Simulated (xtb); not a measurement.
# AsH3 (SMILES [AsH3]): GFN2-xTB (ALPB ethanol)

Wanted: a structure relaxation of AsH3. 

Program for the calculation: xtb 6.7.1 later snapshot.

5 further runs of the same task are left out: 1 that didn't finish, 4 set aside as unsound or not needed.

### Step 1. The molecule

AsH3 has 4 atoms, charge 0, and is taken as a singlet. As SMILES, `[AsH3]`. Geometry: relaxed at PBE0-D4/def2-TZVP. The run starts from this shape.

Bond lengths: As1–H2 1.522 Å, As1–H3 1.522 Å, As1–H4 1.522 Å. Angles: H2–As1–H3 92.0°, H2–As1–H4 92.0°, H3–As1–H4 92.0°.

### Step 2. A geometry optimisation at GFN2-xTB (ALPB ethanol)

File .CHRG:

```
0
```

File .UHF:

```
0
```

File struc.tmol:

```
$coord
     -0.407802897694      0.921430458368     -0.653845239121  as
      0.661215171007      1.191094376352      2.001975856429  h
     -2.018227501100     -1.333201780923      0.115462266215  h
      1.764815227788     -0.779512026408     -1.463592883523  h
$end
```

Run with:

```bash
xtb struc.tmol --gfn2 --opt --alpb ethanol --parallel 1 > xtb.out 2> xtb.err
```

Output:

```text
* xtb version 6.7.1
[...]
      * Solvation model:               ALPB
        Solvent                        ethanol
[...]
        Solvent mass                       4.6070E+01 g/mol
[...]
          :  # basis functions                  13          :
[...]
          :  # electrons                         8          :
[...]
          :  Hamiltonian                  GFN2-xTB          :
[...]
          :  net charge                          0          :
          :  unpaired electrons                  0          :
[...]
   *** convergence criteria satisfied after 9 iterations ***
[...]
   *** GEOMETRY OPTIMIZATION CONVERGED AFTER 7 ITERATIONS ***
[...]
   *** convergence criteria satisfied after 3 iterations ***
[...]
         ::                     SUMMARY                     ::
         :::::::::::::::::::::::::::::::::::::::::::::::::::::
         :: total energy              -3.883268758901 Eh    ::
         :: w/o Gsasa/hb/shift        -3.880204452300 Eh    ::
         :: gradient norm              0.000044336298 Eh/a0 ::
         :: HOMO-LUMO gap              6.518765296644 eV    ::
         ::.................................................::
         :: SCC energy                -3.900131099890 Eh    ::
         :: -> isotropic ES           -0.000865765639 Eh    ::
         :: -> anisotropic ES          0.000336357611 Eh    ::
         :: -> anisotropic XC          0.001163940637 Eh    ::
         :: -> dispersion             -0.000993031915 Eh    ::
         :: -> Gsolv                  -0.003123519225 Eh    ::
         ::    -> Gelec               -0.000059212624 Eh    ::
         ::    -> Gsasa               -0.006395878961 Eh    ::
         ::    -> Ghb                 -0.000079691276 Eh    ::
         ::    -> Gshift               0.003411263635 Eh    ::
[...]
         4        2.0000           -0.4122338             -11.2175 (HOMO)
         5                         -0.1726736              -4.6987 (LUMO)
[...]
     #   Z          covCN         q      C6AA      α(0)
     1  33          2.916     0.097   211.440    26.648
     2   1          0.972    -0.032     3.676     2.996
     3   1          0.972    -0.032     3.677     2.996
     4   1          0.972    -0.032     3.677     2.997
[...]
     #   Z sym  total        # sym  WBO       # sym  WBO       # sym  WBO
 ---------------------------------------------------------------------------
     1  33      2.982 --     3      0.994     4      0.994     2      0.994
     2   1      0.999 --     1      0.994
     3   1      0.999 --     1      0.994
     4   1      0.999 --     1      0.994
 ---------------------------------------------------------------------------
[...]
molecular dipole:
                 x           y           z       tot (Debye)
 q only:       -0.055       0.124      -0.088
   full:        0.042      -0.094       0.067       0.312
molecular quadrupole (traceless):
[...]
          | TOTAL ENERGY               -3.883268758901 Eh   |
          | GRADIENT NORM               0.000044336298 Eh/α |
          | HOMO-LUMO GAP               6.518765296644 eV   |
           -------------------------------------------------
[...]
```

Standard error:

```text
normal termination of xtb
```

Run time: 0.03 s. Hardware: 1 thread of Arm Neoverse V1, shared host.

The path in brief:

```
step  energy from the first frame kept (eV)
   0                                 0.0000
   1                                 0.0866
   2                                -0.0280
   3                                -0.0287
   4                                -0.0281
   5                                -0.0287
   6                                -0.0287
```

After the run. Bond lengths: As1–H2 1.497 Å, As1–H3 1.498 Å, As1–H4 1.498 Å. Angles: H2–As1–H3 89.2°, H2–As1–H4 89.2°, H3–As1–H4 89.1°.

### Step 3. Results

Level: GFN2-xTB (ALPB ethanol).

```
                      quantity         value
       total energy at the end   -3.88327 Eh
                 dipole moment        0.31 D
                   HOMO energy     -11.22 eV
                   LUMO energy      -4.70 eV
                 HOMO–LUMO gap       6.52 eV
             dispersion energy  -2.61 kJ/mol
    solvent term in the energy   -8.2 kJ/mol
mean polarisability (D4 model)    35.6 bohr³
```

**Reading.** At the final geometry: Bond lengths: As1–H2 1.497 Å, As1–H3 1.498 Å, As1–H4 1.498 Å. Angles: H2–As1–H3 89.2°, H2–As1–H4 89.2°, H3–As1–H4 89.1°. The optimisation took 7 steps and changed the energy by -0.029 eV. Mulliken charges run from -0.03 on H3 to +0.10 on As1.
